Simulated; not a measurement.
**FrBr (zincblende): a single-point run**

Aim: a sound single-point run of FrBr (zincblende). The structure is shown as the input types it.

Program: an electronic-structure code. Level of theory: DFT PBE, scalar-relativistic, plane waves, PAW. These are calculated values, not measurements.

3 further runs of the same task are left out: 2 that didn't finish, 1 set aside as unsound or not needed.

## Step 1: The system as given

It takes space group F-43m (No. 216, cubic). Conventional cell: a = 8.357 Å, b = 8.357 Å, c = 8.357 Å, α = 90.00°, β = 90.00°, γ = 90.00°. Fr (site symmetry -43m) is surrounded by 4 Br at 3.62 Å. Br (site symmetry -43m) is surrounded by 4 Fr at 3.62 Å.

As a file:

```
CELL_PARAMETERS angstrom
0.00000 4.17828 4.17828
4.17828 0.00000 4.17828
4.17828 4.17828 0.00000
ATOMIC_POSITIONS crystal
Fr 0.00000 0.00000 0.00000
Br 0.25000 0.25000 0.25000
```

## Step 2: Running it

The input, input.yaml:

```yaml
crystal:
  lattice:
    - [0.0, 4.1782788737, 4.1782788737]
    - [4.1782788737, 0.0, 4.1782788737]
    - [4.1782788737, 4.1782788737, 0.0]
  atoms:
    - { symbol: Fr, position: [0.0, 0.0, 0.0] }
    - { symbol: Br, position: [0.25, 0.25, 0.25] }
basis:
  ecutwfc: 600
  ecutrho_ratio: 5
kpoints:
  mp_grid: { grid: [6, 6, 6] }
hamiltonian:
  xc: pbe
scf:
  occupations: { method: gaussian, width: 0.05 }
  max_iter: 60
output:
  forces: true
  stress: true
magnetization:
  spin_polarized: true
  initial_magnetization: 15
```

Launch:

```sh
> dft run input.yaml --threads 2 --pin off --max-ram 3072MiB --backend cpu --events-out ev --progress --plain --runs-dir out
```

Standard output:

```text
Warning: RAYON_NUM_THREADS=2 ignored (pool sized by the plan → 2); use --threads N
Engine: dft, aarch64-unknown-linux-gnu
Pseudopotentials: kind: paw
Pseudopotential: Fr, paw, valence charge 19, recommended cutoff 480 eV (normal), Fr.paw
Pseudopotential: Br, paw, valence charge 7, recommended cutoff 420 eV (normal), Br.paw
Functional definition: PBE
  parameter kappa = 0.804
  parameter beta = 0.06672455060314922
  exchange = pbe_x(kappa = kappa, mu = beta*pi^2/3)
  correlation = pbe_c(beta = beta)
Crystal: 2 atoms, lattice volume = 145.889 Å³
Basis set: ecut = 600 eV, 4909 PW (Γ), exchange–correlation on 108×108×108 points (8 copies of the dense FFT grid, shifted against one another)
Bands: 25, of which v1, the nominal top of the filled ones, is band 13 counted from 1 (12 counted from 0)
Symmetry: 24 space group operations
Space group: F-43m (ITA 216), of the structure as read, at distance tolerance 5.3e-5 Å
Magnetic group: BNS 216.74 (UNI 1576), of the structure as read, at distance tolerance 5.3e-5 Å
k-points: 16 of 216 (time reversal used)
Non-local potential: Fr, projectors of the file, l = 0: 3, l = 1: 3, l = 2: 3, l = 3: 3
Non-local potential: Br, projectors of the file, l = 0: 2, l = 1: 2, l = 2: 2
PAW form: soft (Blöchl's): semilocal exchange-correlation on the pseudo side does not see the compensation charge
PAW one-centre angular grid: Fr, 590 points (default); XC on 64 Gauss nodes
PAW one-centre angular grid: Br, 110 points (default); XC on 64 Gauss nodes
Initial density: superposition of atomic densities (chi_scale 0.1, normalization cell, long waves kept (reshape's long-wave potential 0.00 eV rms))
Starting moments: Σ|m| = 15 μB on 2 of 2 sites
Initial wavefunctions: pseudopotential atomic-orbital guess
Functional: x = pbe(κ = 0.804, μ = 0.2195149727645171), c = pbe(β = 0.06672455060314922)
SCF iter   1: F=—  HF=-17413.402020 eV  |F-HF|=—  |Δ(HF+E_count)|=         —  Δρ=1.47e-1 (↑1.47e-1 ↓1.28e-1)  dr2=3.72e1  dr2_m=2.24e1  M=15.000 μB ∫|m|=15.000 μB  β_m=1.00  ethr=3.10e-3  ⟨swp⟩=8.4  Hψ=4754  notcnv=0
preconditioner: auto → none  [metal: Δε(μ)=0.000 eV  Ē_g=n/a eV  σ=0.050 eV  W_gap=0.00  n_scr=14 (ndim 8)  ℏωp=10.0 eV  f_vac=0.264  D(μ)=14.09/eV (n_scr^D=168)  sad-step TF]
SCF iter   2: F=—  HF=-17488.481403 eV  |F-HF|=—  |Δ(HF+E_count)|=         —  Δρ=9.00e-2 (↑6.66e-2 ↓9.00e-2)  dr2=3.37e0  dr2_m=8.04e0  M=0.000 μB ∫|m|=0.219 μB  β_m=0.30  ethr=3.10e-3  ⟨swp⟩=3.6  Hψ=2087  notcnv=0  defer=37
Mixer restart at iter 2: flushing history
SCF iter   3: F=—  HF=-17494.890324 eV  |F-HF|=—  |Δ(HF+E_count)|=    6.41e0  Δρ=5.74e-2 (↑4.93e-2 ↓5.74e-2)  dr2=6.68e-1  dr2_m=3.77e0  M=0.000 μB ∫|m|=0.334 μB  β_m=0.30  ethr=3.10e-3  ⟨swp⟩=5.1  Hψ=2025  notcnv=0  defer=39
SCF iter   4: F=—  HF=-17497.664458 eV  |F-HF|=—  |Δ(HF+E_count)|=    2.77e0  Δρ=3.85e-2 (↑3.64e-2 ↓3.85e-2)  dr2=6.18e-2  dr2_m=1.87e0  M=0.000 μB ∫|m|=0.231 μB  β_m=0.30  ethr=2.57e-3  ⟨swp⟩=3.1  Hψ=1832  notcnv=0  defer=63
SCF iter   5: F=—  HF=-17499.168387 eV  |F-HF|=—  |Δ(HF+E_count)|=    1.50e0  Δρ=2.65e-2 (↑2.62e-2 ↓2.65e-2)  dr2=1.37e-2  dr2_m=9.25e-1  M=0.000 μB ∫|m|=0.166 μB  β_m=0.30  ethr=2.38e-4  ⟨swp⟩=3.1  Hψ=1538  notcnv=0  defer=63
Mixer restart at iter 5: flushing history
spin-set hold released at iteration 5 (site moments contracting): the magnetisation degrees of freedom join the quasi-Newton model from the next iteration; the mixer history was flushed
SCF iter   6: F=—  HF=-17499.911833 eV  |F-HF|=—  |Δ(HF+E_count)|=   7.43e-1  Δρ=1.86e-2 (↑1.85e-2 ↓1.86e-2)  dr2=5.92e-3  dr2_m=4.59e-1  M=0.000 μB ∫|m|=0.121 μB  β_m=0.65  ethr=5.28e-5  ⟨swp⟩=2.6  Hψ=1398  notcnv=0  defer=63
SCF iter   7: F=—  HF=-17500.637896 eV  |F-HF|=—  |Δ(HF+E_count)|=   7.26e-1  Δρ=4.82e-4 (↑3.83e-4 ↓4.82e-4)  dr2=1.37e-4  dr2_m=2.30e-4  M=0.000 μB ∫|m|=0.009 μB  β_m=0.69  ethr=2.28e-5  ⟨swp⟩=4.0  Hψ=2066  notcnv=0  defer=63
SCF iter   8: F=—  HF=-17500.638064 eV  |F-HF|=—  |Δ(HF+E_count)|=   1.67e-4  Δρ=2.11e-4 (↑2.11e-4 ↓1.15e-4)  dr2=4.63e-5  dr2_m=3.36e-5  M=0.000 μB ∫|m|=0.004 μB  β_m=0.71  ethr=5.26e-7  ⟨swp⟩=2.1  Hψ=1033  notcnv=0  defer=63
SCF iter   9: F=—  HF=-17500.638035 eV  |F-HF|=—  |Δ(HF+E_count)|=   2.90e-5  Δρ=8.90e-5 (↑3.88e-5 ↓8.90e-5)  dr2=1.25e-5  dr2_m=4.79e-6  M=0.000 μB ∫|m|=0.002 μB  β_m=0.68  ethr=1.78e-7  ⟨swp⟩=2.0  Hψ=1076  notcnv=0  defer=63
SCF iter  10: F=—  HF=-17500.638037 eV  |F-HF|=—  |Δ(HF+E_count)|=   2.86e-6  Δρ=2.89e-5 (↑1.32e-5 ↓2.89e-5)  dr2=9.91e-7  dr2_m=5.64e-7  M=0.000 μB ∫|m|=0.001 μB  β_m=0.80  ethr=4.81e-8  ⟨swp⟩=1.6  Hψ=872  notcnv=0  defer=62
SCF iter  11: F=—  HF=-17500.638038 eV  |F-HF|=—  |Δ(HF+E_count)|=   4.52e-7  Δρ=4.70e-6 (↑2.47e-6 ↓4.70e-6)  dr2=1.82e-8  dr2_m=1.63e-8  M=0.000 μB ∫|m|=0.000 μB  β_m=0.84  ethr=3.85e-10  ⟨swp⟩=3.9  Hψ=2567  notcnv=0
SCF iter  12: F=—  HF=-17500.638038 eV  |F-HF|=—  |Δ(HF+E_count)|=   2.23e-8  Δρ=5.22e-7 (↑4.42e-7 ↓5.22e-7)  dr2=6.28e-10  dr2_m=1.23e-10  M=0.000 μB ∫|m|=0.000 μB  β_m=0.74  ethr=6.98e-11  ⟨swp⟩=4.0  Hψ=1812  notcnv=0
SCF iter  13: F=-17500.638038 eV  HF=-17500.638038 eV  |F-HF|=3.64e-12  |Δ(HF+E_count)|=  8.00e-11  Δρ=6.33e-8 (↑5.01e-8 ↓6.33e-8)  dr2=1.80e-12  dr2_m=3.57e-12  M=0.000 μB ∫|m|=0.000 μB  ethr=2.41e-12  ⟨swp⟩=2.8  Hψ=1370  notcnv=0
SCF 1 converged in 13 iterations: F = -17500.638038 eV  dr2 = 1.80e-12
WARN: the starting moments were not kept: the SCF closed with an absolute magnetisation of 1.5e-6 μB, where they sum to 15 μB in size (2 sites). That is at most 0.1 of that sum. Measured as dr2_m measures the in/out step, that magnetisation stands 3.3e-13 eV from none, at or under the dr2_threshold of 1.0e-7 eV: it is no larger than a step whose dr2_m would equal this threshold. The system may hold no moment; this SCF shows only that its start led to no more than that. To try another start: raise the starting moments (crystal.atoms[].spin, magnetization.per_species, magnetization.initial_magnetization, or on a non-collinear deck that types none of these the spinor_matrix: blocks that start its atoms; where the total moment is fixed, keep their sum and leave initial_magnetization as it is; typed ones take the place of any that the run laid by itself, positive ones on a crystal's lanthanoids without a Hubbard term where scf.initial_density.shell_occupations: [] is typed) or, if the notice of its spin-set hold's release reads "site moments contracting" or "site moments show no strong build", lengthen the hold (scf.mixing.spin_hold: { on: { confirm: 4 } }). Each may lead to a state that holds a moment. A second SCF, from the converged charge density, with the starting moments and any scf.initial_density.shell_occupations laid on it anew, would have followed, and was not run: the deck does not ask for one (magnetization.retry_lost_moments is false, the default). To let it run, set magnetization.retry_lost_moments: true and run the deck again, where that key's refused combinations let it; where memory then withholds it, that run's warning says so.
SCF converged after 13 iterations
Magnetization: 0.0000 μB (13.0000 up, 13.0000 down)
Absolute magnetization: 0.0000 μB (∫|ρ↑−ρ↓|, with the PAW one-centre terms)
Spin contamination: 0.0000 ħ² per cell (⟨S²⟩ above its minimum at these occupations)
Per-site moments (μB) at R_I (Å): [(4.8920223583443334e-8, 1.4926294550970132), (-1.2559482440491492e-7, 1.4926294550970132)]
Free energy (F): -17500.638038 eV
Harris-Foulkes:  -17500.638038 eV  (|F-HF|=3.64e-12)
Internal energy: -17500.638038 eV  (E = F + TS)
E sigma→0 (E₀):  -17500.638038 eV
Fermi energy:    1.837777 eV
--- Per-component energies (eV) ---
  E_band       = -606.533774
  E_kinetic    = 391.896681
  E_local      = -3704.241734  (includes V_loc(G=0)·N_el)
  E_nonlocal   = 431.786255
  E_hartree    = 1483.355967
  E_xc         = -849.965106
  E_vxc        = -272.420975  (∫ρ·V_xc dr)
  E_paw        = -13450.095016  (= ΣΔE_a)
  E_vpaw       = -420.266140  (= ΣTr[D̂ρ^β])
  E_aug_tail   = 0.000186  (compensation charges beyond the density's cutoff)
  E_ewald      = -1803.375270
  E_smearing   = -0.000000  (= −TS)
  E_closure    = -0.000000  (closes the sum)
  Σ components = -17500.638038   (vs F -17500.638038, Δ=0.00e0)
--- Forces (eV/Å), atoms counted from 1 ---
  atom   1  Fr     0.00000000    -0.00000000    -0.00000000
  atom   2  Br    -0.00000000     0.00000000     0.00000000
  max |Σ_I F_I| component: 2.31e-17 eV/Å
--- Stress (GPa, compression-positive) ---
        0.002166       0.000000      -0.000000
        0.000000       0.002166       0.000000
       -0.000000       0.000000       0.002166
  P = ⅓ Tr σ = 0.0022 GPa (0.022 kbar)
```

It took 18 s on 2 threads of an Arm CPU, shared host; peak memory 0.71 GiB.

## Step 3: A second look at the input

The program finished normally, with warnings (seeded moment not kept). Its log warns: «the starting moments were not kept: the SCF closed with an absolute magnetisation of 1.5e-6 μB, where they sum to 15 μB in size (2 sites) ...»

In the input, magnetization.spin_polarized is true; magnetization.initial_magnetization is 15. What could go wrong: unrealistic starting moment. The run ends with a total moment of 0.00 μB. The run converged, but that does not make its result sound.

To check: delete magnetization.spin_polarized and magnetization.initial_magnetization (the default then holds).

## Step 4: A check with that setting changed

Besides the cure, the input differs in scf.max_iter, output requests.

Changes to input.yaml since step 2:

```diff
@@ -17,3 +17,2 @@
   occupations: { method: gaussian, width: 0.05 }
-  max_iter: 60
 output:
@@ -21,4 +20,2 @@
   stress: true
-magnetization:
-  spin_polarized: true
-  initial_magnetization: 15
+  eigenvalues: true
```

Launch:

```sh
> dft run input.yaml --threads 2 --pin off --max-ram 3072MiB --backend cpu --events-out ev --progress --plain --runs-dir out
```

The main lines of its log:

```text
[...]
Basis set: ecut = 600 eV, 4909 PW (Γ), exchange–correlation on 108×108×108 points (8 copies of the dense FFT grid, shifted against one another)
[...]
k-points: 16 of 216 (time reversal used)
[...]
SCF iter   1: F=—  HF=-17501.856536 eV  |F-HF|=—  |Δ(HF+E_count)|=         —  Δρ=2.92e-2  dr2=2.94e0  ethr=3.10e-3  ⟨swp⟩=6.6  Hψ=1591  notcnv=0
preconditioner: auto → none  [insulator: Δε(μ)=2.405 eV  Ē_g=10.374 eV  σ=0.050 eV  W_gap=1.00  n_scr=14 (ndim 8)  ℏωp=11.5 eV  f_vac=0.264  D(μ)=0.00/eV (n_scr^D=0)  ε∞_Penn≈2.2]
SCF iter   2: F=—  HF=-17500.677865 eV  |F-HF|=—  |Δ(HF+E_count)|=    1.18e0  Δρ=8.03e-3  dr2=1.79e-1  ethr=3.10e-3  ⟨swp⟩=3.5  Hψ=749  notcnv=0
[...]
SCF iter   6: F=—  HF=-17500.638038 eV  |F-HF|=—  |Δ(HF+E_count)|=   3.64e-5  Δρ=1.71e-5  dr2=3.76e-7  ethr=1.11e-7  ⟨swp⟩=2.0  Hψ=404  notcnv=0
SCF iter   7: F=-17500.638038 eV  HF=-17500.638038 eV  |F-HF|=5.54e-9  |Δ(HF+E_count)|=   2.59e-7  Δρ=1.94e-6  dr2=3.41e-9  ethr=3.85e-10  ⟨swp⟩=7.4  Hψ=1607  notcnv=0
[...]
SCF converged after 7 iterations
Free energy (F): -17500.638038 eV
[...]
E sigma→0 (E₀):  -17500.638038 eV
Fermi energy:    1.837745 eV
[...]
  P = ⅓ Tr σ = 0.0022 GPa (0.022 kbar)
[...]
```

It took 5.7 s on 2 threads of an Arm CPU, shared host; peak memory 0.61 GiB.

```csv
run,ending,energy change,pressure (GPa),gap (eV),force (eV/Å),cycles,time
first try,converged,0.0 meV/atom,0.0,3.63,0.00,13,18 s
second try,converged,0,0.0,3.63,0.00,7,5.7 s
```

## Step 5: What came out

| quantity | value |
| --- | --- |
| first try | converged, 13 SCF cycles |
| setting under test | spin_polarized true, initial_magnetization 15 |
| second try | converged, 7 SCF cycles |
| energy (zero set by the potentials) | -17500.6380 eV |
| pressure | 0.00 GPa |
| gap on the mesh | 3.63 eV |
| largest force | 0.000 eV/Å |

In words: Both runs end at the same energy: the doubtful setting did not spoil the result here, but it cost 13 cycles against 7. The gap of the reference lacks spin-orbit coupling, though the cell holds Fr.

The gaps are Kohn-Sham values of a semilocal functional, not quasiparticle or optical gaps. Such gaps usually fall short of the measured ones.
